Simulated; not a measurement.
# KB3H8: the cost of one run

Method: DFT, PBE, plane-wave PAW, default files, scalar-relativistic, as far as a step names no other.

### Step 1. The system as given

Symmetry: Cmcm, No. 63, orthorhombic system. Conventional cell: a = 7.426 Å, b = 8.081 Å, c = 8.196 Å, α = 90.00°, β = 90.00°, γ = 90.00°. Around K (site symmetry m2m) lie 18 H at 2.91 to 3.29 Å and 5 B at 3.23 to 3.39 Å. Around B (site symmetry m) lie 3 H at 1.21 to 1.27 Å. B (site symmetry m2m) has 2 H at 1.21 Å as nearest neighbours. Around H (site symmetry 1) lie 1 B at 1.21 Å. H (site symmetry m) is surrounded by 1 B at 1.27 Å. H (site symmetry m) is surrounded by 1 B at 1.21 Å.

Structure file:

```
K B H
1.0
     3.71281   -4.04043    0.00000
     3.71281    4.04043    0.00000
     0.00000    0.00000    8.19595
K B H
2 6 16
Cartesian
  3.7128 -1.3736 6.1470
  3.7128 1.3736 2.0490
  3.7128 1.7883 5.2486
  3.7128 -1.7883 1.1506
  3.7128 -1.7883 2.9473
  3.7128 1.7883 7.0453
  3.7128 3.3188 6.1470
  3.7128 -3.3188 2.0490
  2.6867 1.2970 4.8290
  4.7390 -1.2970 0.7310
  2.6867 -1.2970 3.3670
  4.7390 1.2970 7.4650
  4.7390 -1.2970 3.3670
  2.6867 1.2970 7.4650
  4.7390 1.2970 4.8290
  2.6867 -1.2970 0.7310
  3.7128 2.9447 4.7279
  3.7128 -2.9447 0.6299
  3.7128 -2.9447 3.4680
  3.7128 2.9447 7.5660
  6.4088 -0.0646 6.1470
  1.0168 0.0646 2.0490
  6.4088 0.0646 2.0490
  1.0168 -0.0646 6.1470
```

### Step 2. Relaxation of the positions

input.yaml

```yaml
crystal:
  lattice:
    - [3.712815, -4.04043, 0.0]
    - [3.712815, 4.04043, 0.0]
    - [0.0, 0.0, 8.19595]
  atoms:
    - { symbol: K, position: [0.66998, 0.33002, 0.75] }
    - { symbol: K, position: [0.33002, 0.66998, 0.25] }
    - { symbol: B, position: [0.2787, 0.7213, 0.64039] }
    - { symbol: B, position: [0.7213, 0.2787, 0.14039] }
    - { symbol: B, position: [0.7213, 0.2787, 0.35961] }
    - { symbol: B, position: [0.2787, 0.7213, 0.85961] }
    - { symbol: B, position: [0.0893, 0.9107, 0.75] }
    - { symbol: B, position: [0.9107, 0.0893, 0.25] }
    - { symbol: H, position: [0.20131, 0.52231, 0.58919] }
    - { symbol: H, position: [0.79869, 0.47769, 0.08919] }
    - { symbol: H, position: [0.52231, 0.20131, 0.41081] }
    - { symbol: H, position: [0.47769, 0.79869, 0.91081] }
    - { symbol: H, position: [0.79869, 0.47769, 0.41081] }
    - { symbol: H, position: [0.20131, 0.52231, 0.91081] }
    - { symbol: H, position: [0.47769, 0.79869, 0.58919] }
    - { symbol: H, position: [0.52231, 0.20131, 0.08919] }
    - { symbol: H, position: [0.1356, 0.8644, 0.57686] }
    - { symbol: H, position: [0.8644, 0.1356, 0.07686] }
    - { symbol: H, position: [0.8644, 0.1356, 0.42314] }
    - { symbol: H, position: [0.1356, 0.8644, 0.92314] }
    - { symbol: H, position: [0.87107, 0.85507, 0.75] }
    - { symbol: H, position: [0.12893, 0.14493, 0.25] }
    - { symbol: H, position: [0.85507, 0.87107, 0.25] }
    - { symbol: H, position: [0.14493, 0.12893, 0.75] }
kpoints:
  mp_grid: { grid: [5, 5, 3] }
scf:
  occupations: { method: fermi_dirac, width: 0.05 }
hamiltonian:
  xc: pbe
  pseudopotentials: { kind: paw }
output:
  forces: true
  stress: true
  populations: true
  efg:
    quadrupole_moments_barn: { K: 0.0603, B: 0.04059, H: 0.00285783 }
    contact_densities: true
relax:
  f_tol: 0.02
  max_steps: 60
```

Launch:

```sh
dft run input.yaml --threads 1 --pin off --max-ram 2560MiB --backend cpu --events-out ev --progress --plain --runs-dir out
```

Q: Estimate wall time and peak memory on 1 thread of an Arm CPU, shared host.

About 32 s, with a peak of 0.54 GiB.
